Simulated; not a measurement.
# C3H7AsSi: the cost of one run

Computed with an electronic-structure code, driven from Python. Level of theory: PBE/def2-SVPD.

## 1. The structure

Bond lengths: C1–C2 1.463 Å, C2–C3 1.205 Å, C3–Si4 1.815 Å, Si4–As5 2.320 Å, C1–H6 1.109 Å, C1–H7 1.109 Å, C1–H8 1.109 Å, Si4–H9 1.470 Å, Si4–H10 1.470 Å, As5–H11 1.564 Å, As5–H12 1.564 Å. Angles (14 of 17 angles, heavy atoms first): C1–C2–C3 180.0°, C2–C3–Si4 179.9°, C3–Si4–As5 109.3°, C2–C1–H6 109.5°, C2–C1–H7 109.5°, C2–C1–H8 109.5°, C3–Si4–H9 109.5°, C3–Si4–H10 109.4°, As5–Si4–H9 109.5°, As5–Si4–H10 109.4°, Si4–As5–H11 92.0°, Si4–As5–H12 91.9°, H6–C1–H7 109.5°, H6–C1–H8 109.5°.

The script holds or builds the structure itself.

## 2. The script

ip_c3h7assi.py

```python
"""Removing and adding an electron on C3H7AsSi at fixed geometry."""

import dft as az


def energy(molecule, charge=0, unpaired=0):
    calc = (
        molecule.calculation()
        .basis(gaussian="def2-SVPD")
        .functional("pbe")
    )
    if charge:
        calc = calc.charge(charge)
    if unpaired:
        calc = calc.spin("collinear", total=unpaired)
    return calc.run().report["free_energy_ev"]

geometry_ang = [
    ("C", (2.7804, 0.6713, 0.3831)),
    ("C", (1.4252, 0.1309, 0.2767)),
    ("C", (0.3087, -0.3139, 0.1889)),
    ("Si", (-1.3735, -0.982, 0.0551)),
    ("As", (-2.5587, 0.2353, -1.5249)),
    ("H", (2.9603, 1.3848, -0.4472)),
    ("H", (2.894, 1.1971, 1.3534)),
    ("H", (3.5151, -0.1579, 0.3236)),
    ("H", (-1.3107, -2.392, -0.3567)),
    ("H", (-2.0464, -0.8783, 1.3583)),
    ("H", (-3.9208, -0.3621, -1.0423)),
    ("H", (-2.6734, 1.4666, -0.5679)),
]
c3h7assi = az.Crystal.molecule()
for symbol, xyz in geometry_ang:
    c3h7assi = c3h7assi.atom(symbol, xyz)

# delta-SCF style differences, no relaxation
parent = energy(c3h7assi, 0, 0)
cation = energy(c3h7assi, 1, 1)
print(f"E(N)   = {parent:.5f} eV")
print(f"E(N-1) = {cation:.5f} eV  (1 unpaired)")
print(f"vertical ionisation energy {cation - parent:.3f} eV")
anion = energy(c3h7assi, -1, 1)
print(f"E(N+1) = {anion:.5f} eV  (1 unpaired)")
print(f"vertical electron affinity {parent - anion:.3f} eV" + ("" if anion < parent else " (unbound in this basis)"))
print(f"fundamental gap IP - EA = {cation + anion - 2 * parent:.3f} eV")
```

## 3. Running it

Run with:

```console
python ip_c3h7assi.py
```

Q: Estimate wall time and peak memory on 1 thread of Arm Neoverse N1, shared host.

About 2.2 min, with a peak of 0.42 GiB.
